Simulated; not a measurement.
# Cd2P3Br: the cost of one run

Method: DFT PBE, scalar-relativistic, plane waves, PAW.

1 further run of the same task is left out (it didn't finish). Runs told in other sessions of the task aren't counted.

## (1) The starting structure

Symmetry: P6/mmm, No. 191, hexagonal system. The conventional cell has a = 5.896 Å, b = 5.896 Å, c = 4.524 Å, α = 90.00°, β = 90.00°, γ = 120.00°. Around Cd (site symmetry -6m2) lie 6 P at 2.83 Å and 3 Br at 3.40 Å and 3 Cd at 3.40 Å. P (site symmetry mmm) has 4 Cd at 2.83 Å in its first shell of neighbours. Br (site symmetry 6/mmm) has 6 Cd at 3.40 Å in its first shell of neighbours.

Coordinates:

```cif
data_structure
_symmetry_space_group_name_H-M 'P6/mmm'
_symmetry_Int_Tables_number 191
_cell_length_a 5.8962
_cell_length_b 5.8962
_cell_length_c 4.5244
_cell_angle_alpha 90.000
_cell_angle_beta 90.000
_cell_angle_gamma 120.000
_cell_volume 136.22
loop_
_atom_site_label
_atom_site_type_symbol
_atom_site_symmetry_multiplicity
_atom_site_Wyckoff_symbol
_atom_site_fract_x
_atom_site_fract_y
_atom_site_fract_z
_atom_site_occupancy
Cd1 Cd 2 c 0.33333 0.66667 0.00000 1
P1 P 3 g 0.50000 0.00000 0.50000 1
Br1 Br 1 a 0.00000 0.00000 0.00000 1
```

This is candidate A: LaAl3Pd2 type (P6/mmm, No. 191).

(A quick probe on a coarse mesh, which set the mesh and smearing, is not shown.)

## (3) Relaxing cell and atoms (candidate A)

Input file input.yaml:

```yaml
crystal:
  lattice:
    - [5.8961658297, 0.0, 0.0]
    - [-2.9480829148, 5.1062293935, 0.0]
    - [0.0, 0.0, 4.5244145611]
  atoms:
    - { symbol: Cd, position: [0.3333333333, 0.6666666667, 0.0] }
    - { symbol: Cd, position: [0.6666666667, 0.3333333333, 0.0] }
    - { symbol: P, position: [0.5, 0.0, 0.5] }
    - { symbol: P, position: [0.5, 0.5, 0.5] }
    - { symbol: P, position: [0.0, 0.5, 0.5] }
    - { symbol: Br, position: [0.0, 0.0, 0.0] }
basis:
  ecutwfc: 420
kpoints:
  mp_grid: { grid: [6, 6, 8] }
hamiltonian:
  xc: pbe
scf:
  occupations: { method: gaussian, width: 0.1 }
output:
  forces: true
  stress: true
  eigenvalues: true
relax:
  adjacent_minimum: "off"
  f_tol: 0.01
  max_steps: 80
  cell: { stress_tol: 0.05 }
```

Command:

```
dft run input.yaml --threads 1 --pin off --max-ram 2560MiB --backend cpu --events-out ev --progress --plain --runs-dir out
```

What time and memory should one allow on 1 thread of Arm Neoverse V2, shared host?

About 2.7 min, with a peak of 0.46 GiB.
